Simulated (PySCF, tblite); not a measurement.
# C₄H₅BBr₂Si: geometry, infrared bands and NMR shifts

Wanted: the infrared bands and NMR shifts of C₄H₅BBr₂Si (`C#CC(=C)B[SiH](Br)Br`), by calculation.

Computed with tblite 0.8.0 and PySCF 2.14.0, with density-fitted response routines of our own, on a single molecule in the gas phase. Atoms are numbered from 0 throughout.

### Step 1. The molecule as given

13 atoms, charge 0, multiplicity 1; geometry from: force field or distance geometry start.

Bonds of the start (Å): C0–C1 1.20, C1–C2 1.45, C2–C3 1.34, C2–B4 1.56, B4–Si5 1.95, Si5–Br6 2.26, Si5–Br7 2.25, C0–H8 1.06, C3–H9 1.08, C3–H10 1.09, B4–H11 1.18, Si5–H12 1.47.

### Step 2. Relaxing the molecule with GFN2-xTB

Job settings and geometry (Å):

```
{"job": {"kind": "relax", "xc": "GFN2-xTB", "basis": "xTB"}, "charge": 0, "multiplicity": 1}
C     -1.098700     2.217500    -0.073700
C     -1.017600     1.022800    -0.068600
C     -0.889300    -0.421700    -0.038700
C     -2.001300    -1.158600    -0.098200
B      0.517800    -1.098800     0.039400
Si     2.166800    -0.068700     0.101500
Br     2.172800     1.246000     1.935900
Br     2.357000     1.218800    -1.738700
H     -1.183800     3.272000    -0.083900
H     -2.985400    -0.708900    -0.136400
H     -1.950100    -2.250300    -0.080300
H      0.598600    -2.279200     0.047000
H      3.308800    -0.990500     0.176800
```

Started as:

```console
$ OMP_NUM_THREADS=1 python probes_run.py task.json out
```

The driver reads the jobs from task.json and runs them one after another.

Standard output:

```text
step      E/eV     max force
  0    -604.30335    1.209
  1    -604.31050    2.387
  2    -604.34221    0.948
  3    -604.36450    0.592
  4    -604.38542    0.508
  5    -604.40673    0.328
  6    -604.41578    0.344
  7    -604.43657    0.257
  8    -604.44390    0.256
  9    -604.45006    0.201
 10    -604.45360    0.150
 11    -604.45572    0.107
 12    -604.45640    0.069
 13    -604.45671    0.053
 14    -604.45707    0.048
 15    -604.45748    0.066
 16    -604.45785    0.060
 17    -604.45816    0.040
 18    -604.45850    0.055
 19    -604.45892    0.060
 20    -604.45938    0.058
 21    -604.45977    0.052
 22    -604.46011    0.047
 23    -604.46050    0.062
 24    -604.46100    0.066
 25    -604.46149    0.059
 26    -604.46184    0.051
 27    -604.46211    0.052
 28    -604.46244    0.060
 29    -604.46286    0.062
 30    -604.46327    0.048
 31    -604.46355    0.038
 32    -604.46377    0.046
 33    -604.46405    0.048
 34    -604.46443    0.056
 35    -604.46480    0.049
 36    -604.46500    0.033
 37    -604.46509    0.019
 38    -604.46515    0.024
 39    -604.46524    0.028
 40    -604.46534    0.033
 41    -604.46541    0.025
 42    -604.46546    0.014
 43    -604.46549    0.014
 44    -604.46551    0.017
 45    -604.46554    0.016
 46    -604.46556    0.012
 47    -604.46558    0.011
 48    -604.46560    0.011
 49    -604.46561    0.012
 50    -604.46562    0.010
```

Relaxation path: (not every step is listed)

| step | energy from step 0 (eV) | largest force (eV/Å) |
| --- | --- | --- |
| 0 | 0.0000 | 1.2089 |
| 1 | -0.0072 | 2.3868 |
| 2 | -0.0389 | 0.9483 |
| 3 | -0.0611 | 0.5919 |
| 4 | -0.0821 | 0.5082 |
| 5 | -0.1034 | 0.3282 |
| 6 | -0.1124 | 0.3444 |
| 7 | -0.1332 | 0.2566 |
| 8 | -0.1405 | 0.2565 |
| 11 | -0.1524 | 0.1068 |
| 14 | -0.1537 | 0.0483 |
| 17 | -0.1548 | 0.0397 |
| 20 | -0.1560 | 0.0576 |
| 23 | -0.1572 | 0.0622 |
| 26 | -0.1585 | 0.0512 |
| 29 | -0.1595 | 0.0620 |
| 32 | -0.1604 | 0.0456 |
| 35 | -0.1614 | 0.0494 |
| 38 | -0.1618 | 0.0242 |
| 41 | -0.1621 | 0.0249 |
| 44 | -0.1622 | 0.0166 |
| 45 | -0.1622 | 0.0157 |
| 46 | -0.1622 | 0.0119 |
| 47 | -0.1622 | 0.0107 |
| 48 | -0.1622 | 0.0114 |
| 49 | -0.1623 | 0.0117 |
| 50 | -0.1623 | 0.0097 |

Close pairs (by a distance rule), those that changed most:

| bond | before (Å) | after (Å) | change (Å) |
| --- | --- | --- | --- |
| C1–C2 | 1.450 | 1.422 | -0.028 |
| C2–B4 | 1.563 | 1.546 | -0.018 |
| C3–H10 | 1.093 | 1.077 | -0.016 |
| C2–C3 | 1.335 | 1.349 | +0.014 |
| B4–H11 | 1.183 | 1.172 | -0.011 |
| Si5–H12 | 1.470 | 1.459 | -0.010 |
| C0–H8 | 1.058 | 1.049 | -0.009 |
| C3–H9 | 1.083 | 1.079 | -0.003 |

The end geometry stands in the next job.

### Step 3. Vibrational analysis with GFN2-xTB

Job settings and geometry (Å):

```
{"job": {"kind": "ir", "xc": "GFN2-xTB", "basis": "xTB"}, "charge": 0, "multiplicity": 1}
C     -0.982003     2.154945    -0.067721
C     -0.989388     0.954324    -0.058789
C     -0.916227    -0.466083    -0.042699
C     -2.062722    -1.175694    -0.093565
B      0.471196    -1.144002     0.031713
Si     2.111217    -0.096048     0.104875
Br     2.149068     1.280984     1.889578
Br     2.326744     1.249874    -1.692183
H     -0.984640     3.203912    -0.076698
H     -3.029366    -0.698608    -0.145331
H     -2.051815    -2.252678    -0.084854
H      0.513442    -2.315302     0.041881
H      3.440105    -0.695138     0.176065
```

Standard output:

```text
mode    cm-1     km/mol
  1      25.7      0.05
  2      35.6      0.09
  3      64.0      4.98
  4      89.8      7.57
  5      99.1      1.79
  6     125.3      8.28
  7     216.0      1.60
  8     235.6      8.52
  9     320.2     29.47
 10     365.1     25.41
 11     391.9      5.36
 12     417.9      1.70
 13     505.6     17.54
 14     605.4     29.40
 15     626.2     70.38
 16     637.1     54.85
 17     676.0     12.15
 18     701.4    266.76
 19     712.6    154.11
 20     717.2     23.62
 21     820.3     12.74
 22     912.6     11.84
 23     953.5      5.49
 24    1081.0     30.75
 25    1246.3     31.17
 26    1388.8      8.89
 27    1577.9     53.56
 28    2249.9      7.72
 29    2294.5    243.25
 30    2641.4     83.88
 31    3089.1     10.29
 32    3125.3     14.69
 33    3398.7     11.37
```

Which atoms move in the most intense modes:

| cm⁻¹ | km/mol | atoms |
| --- | --- | --- |
| 626 | 70.4 | H11 30 %, B4 29 %, H12 12 %, H9 11 % |
| 637 | 54.9 | H12 61 %, B4 22 % |
| 701 | 266.8 | H12 82 % |
| 713 | 154.1 | H12 35 %, B4 33 %, Si5 18 % |
| 1246 | 31.2 | C2 63 %, B4 15 % |
| 1578 | 53.6 | C2 46 %, C3 43 % |
| 2294 | 243.2 | H12 97 % |
| 2641 | 83.9 | H11 92 % |

### Step 4. Nuclear shieldings: PBE0/pcSseg-1

Same as in step 3 but for these lines:

```diff
@@ -1,2 +1,2 @@
-{"job": {"kind": "ir", "xc": "GFN2-xTB", "basis": "xTB"}, "charge": 0, "multiplicity": 1}
+{"job": {"kind": "nmr", "xc": "PBE0", "basis": "pcSseg-1"}, "charge": 0, "multiplicity": 1}
 C     -0.982003     2.154945    -0.067721
```

Method: GIAO PBE0/pcSseg-1 NMR shielding, non-relativistic, gas phase.

Standard output:

```text
coarse grid: 59336 points
cycle   1  E = -5616.4836762928  dE = -1.474e+00  |g| = 1.012e+00  |ddm| = 3.874e+00
cycle   2  E = -5616.4915033919  dE = -7.827e-03  |g| = 5.477e-01  |ddm| = 1.097e+00
cycle   3  E = -5616.5266919229  dE = -3.519e-02  |g| = 2.297e-01  |ddm| = 7.333e-01
cycle   4  E = -5616.5400147260  dE = -1.332e-02  |g| = 9.968e-02  |ddm| = 2.857e-01
cycle   5  E = -5616.5421569781  dE = -2.142e-03  |g| = 3.114e-02  |ddm| = 8.520e-02
cycle   6  E = -5616.5423915593  dE = -2.346e-04  |g| = 5.604e-03  |ddm| = 2.995e-02
cycle   7  E = -5616.5423972767  dE = -5.717e-06  |g| = 2.711e-03  |ddm| = 6.838e-03
final grid: 120976 points
cycle   8  E = -5616.5424150206  dE =  5.492e-06  |g| = 5.201e-03  |ddm| = 8.486e-03
cycle   9  E = -5616.5423928485  dE =  2.217e-05  |g| = 1.035e-02  |ddm| = 1.456e-02
cycle  10  E = -5616.5424226047  dE = -2.976e-05  |g| = 6.419e-04  |ddm| = 9.478e-03
cycle  11  E = -5616.5424227101  dE = -1.054e-07  |g| = 1.145e-04  |ddm| = 5.947e-04
cycle  12  E = -5616.5424227138  dE = -3.694e-09  |g| = 1.390e-05  |ddm| = 1.180e-04
cycle  13  E = -5616.5424227139  dE = -5.821e-11  |g| = 5.087e-06  |ddm| = 2.471e-05
converged SCF energy = -5616.5424227139

GIAO shielding tensors (ppm)
atom      isotropic    diamagn.    paramagn.     s11        s22        s33       span
  0 C       89.334     258.542    -169.207     35.852     42.974    189.177    153.325
  1 C       99.006     257.857    -158.851     -4.569      8.805    292.782    297.350
  2 C       40.131     257.466    -217.335    -79.500     22.963    176.930    256.430
  3 C       14.779     250.019    -235.240   -104.843      3.319    145.863    250.706
  4 B       22.082     195.424    -173.341    -42.062    -15.678    123.988    166.050
  5 Si     327.761     873.625    -545.864    275.313    318.338    389.632    114.319
  6 Br    2544.837    3124.937    -580.100   2236.340   2616.922   2781.250    544.910
  7 Br    2543.657    3124.931    -581.274   2234.379   2616.021   2780.571    546.192
  8 H       28.510      34.732      -6.223     24.160     26.107     35.262     11.103
  9 H       24.152      28.957      -4.804     19.324     23.973     29.160      9.835
 10 H       24.676      28.980      -4.304     20.530     24.674     28.823      8.293
 11 H       24.050      29.813      -5.763     18.607     26.585     26.959      8.352
 12 H       24.880      24.986      -0.106     19.367     23.532     31.740     12.373
```

Run time: 70 s. Hardware: 1 thread of Arm Neoverse V2, shared host; peak memory 1.1 GiB.

Shifts follow as δ = σ(reference) − σ, with reference shieldings (ppm) from runs at the same level and on the same kind of geometry: ¹H TMS 31.72, ¹³C TMS 186.9, ²⁹Si TMS 349.2, ¹¹B BF3·OEt2 100.1, ⁷⁹Br HBr 2622. The references are single molecules in the gas phase. Atoms listed in one row are averaged.

| atoms | environment | σ (ppm) | δ (ppm) | δ scaled to CDCl3 |
| --- | --- | --- | --- | --- |
| C3 | terminal =CH2 carbon | 14.8 | 172.1 | 166.1 |
| C2 | fully substituted alkene carbon | 40.1 | 146.8 | 141.4 |
| C0 | terminal alkyne carbon | 89.3 | 97.6 | 93.3 |
| C1 | alkyne carbon | 99.0 | 87.9 | 83.9 |
| H11 | hydrogen on a boron bonded to C, Si | 24.05 | 7.67 | – |
| H9 | hydrogen on a terminal =CH2 carbon | 24.15 | 7.56 | 7.24 |
| H10 | hydrogen on a terminal =CH2 carbon | 24.68 | 7.04 | 6.74 |
| H12 | hydrogen on a silicon bonded to B, 2 Br | 24.88 | 6.84 | – |
| H8 | hydrogen on a terminal alkyne carbon | 28.51 | 3.21 | 3.13 |
| B4 | boron bonded to C, Si, H | 22.1 | 78.0 | – |
| Si5 | silicon bonded to B, 2 Br, H | 327.8 | 21.4 | – |
| Br6, Br7 | bromine bonded to Si | 2544 | 78 | – |

The scaled column applies a straight-line fit of computed shieldings to shifts measured in CDCl3, with any fitted terms for Cl, Br or S neighbours (root-mean-square error 0.16 ppm for H, 1.9 ppm for C).

Charges from the same density, by scheme (e):

| atoms | Mulliken | IAO | Hirshfeld | ESP fit |
| --- | --- | --- | --- | --- |
| C0 | -0.34 | -0.21 | -0.09 | -0.48 |
| C1 | 0.32 | -0.04 | -0.05 | 0.18 |
| C2 | -0.51 | -0.12 | -0.06 | -0.36 |
| C3 | -0.01 | -0.18 | -0.01 | -0.12 |
| B4 | 0.13 | -0.13 | 0.08 | 0.58 |
| Si5 | 0.78 | 0.69 | 0.27 | -0.20 |
| Br6, Br7 | -0.35 | -0.25 | -0.12 | -0.08 |

Mayer bond orders: C0–C1 2.40, C1–C2 1.07, C2–C3 1.84, C2–B4 0.99, B4–Si5 0.91, Si5–Br6 0.94, Si5–Br7 0.94.

The fields below are evaluated on a grid from the run's orbitals.

Frontier orbitals at PBE0/pcSseg-1, with the share of their density that lies nearest to each atom:

| orbital | energy (eV) | lies on |
| --- | --- | --- |
| HOMO | -7.63 | C0 32 %; C1 24 %; C3 16 % |
| LUMO | -3.39 | B4 43 %; C3 19 %; H11 7 % |

ELF in a plane through or near 11 of the atoms.

Ten even steps from ' ' (0.00) to '@' (1.00):
```
                                                        
                                                        
                          ::--                          
                      ..%%@@@@%%::                      
                      --@@@@@@@@++..                    
                      ::**%%++++**++==..                
                      ::****++..%%##++::                
                        **%%%%==####==                  
                ....    ..++++..**++  ..%%@@@@%%        
            ..::----::..  ..++%%++++==##@@@@@@@@--      
            ::..::**  ####++%%--**##++..@@@@@@##..      
        ==%%%%**==%%::@@##::++@@++**==::##**::          
      ##@@@@@@@@@@--**%%++::==++..  %%@@@@@@##          
      **@@@@@@@@%%--::--##@@@@@@++  ++@@@@@@%%          
        **@@@@%%--    ..@@@@@@@@##    --**==            
                        ++@@@@%%::                      
                                                        
                                                        
                                                        
                                                        
```
The map spans 11.4 Å across and 11.9 Å up, centred on the molecule. Atoms in the plane (x, y in Å): C0 (0.3, 2.3), C1 (0.7, 1.2), C2 (1.0, -0.2), C3 (2.3, -0.6), B4 (-0.1, -1.2), Si5 (-2.0, -0.7), H8 (0.1, 3.4), H9 (3.1, 0.2), H10 (2.6, -1.6), H11 (0.1, -2.4), H12 (-3.1, -1.6).

On the surface of density 0.002 e/bohr³ the electrostatic potential runs from -0.82 V near C0 to 1.61 V near B4.

### Step 5. Summary of results

```
                                                                quantity                             value
                               strongest single infrared mode (GFN2-xTB)              701 cm⁻¹, 267 km/mol
                                            zero-point energy (GFN2-xTB)                     46.2 kcal/mol
                                  ¹³C shifts against TMS (PBE0/pcSseg-1)      172.1, 146.8, 97.6, 87.9 ppm
                                   ¹H shifts against TMS (PBE0/pcSseg-1)  7.67, 7.56, 7.04, 6.84, 3.21 ppm
                             ¹¹B shifts against BF3·OEt2 (PBE0/pcSseg-1)                          78.0 ppm
                                 ²⁹Si shifts against TMS (PBE0/pcSseg-1)                          21.4 ppm
⁷⁹Br shifts against HBr (PBE0/pcSseg-1, means over atoms taken as alike)                            78 ppm
                                   surface potential, least and greatest                -0.82 V and 1.61 V
```

In words: Over 50 steps the energy fell by 0.162 eV; of the close pairs, C1–C2 changed most, 1.450 to 1.422 Å. No mode is imaginary among the 33: a minimum at this level. The strongest single mode, at 701 cm⁻¹, moves mainly H12. Unscaled tight-binding wavenumbers are off by several per cent, some by more. Its intensities can rank the bands wrongly. At PBE0/pcSseg-1: Shielding is most anisotropic at Br6, Br7 (span 546 ppm, paramagnetic term -581 ppm). At PBE0/pcSseg-1, counted by nearest atom on the grid, the HOMO lies on C0 32 %; C1 24 %, the LUMO on B4 43 %; C3 19 %. Spin-orbit coupling is left out, which matters for shieldings and couplings at and beside the heavy atoms.
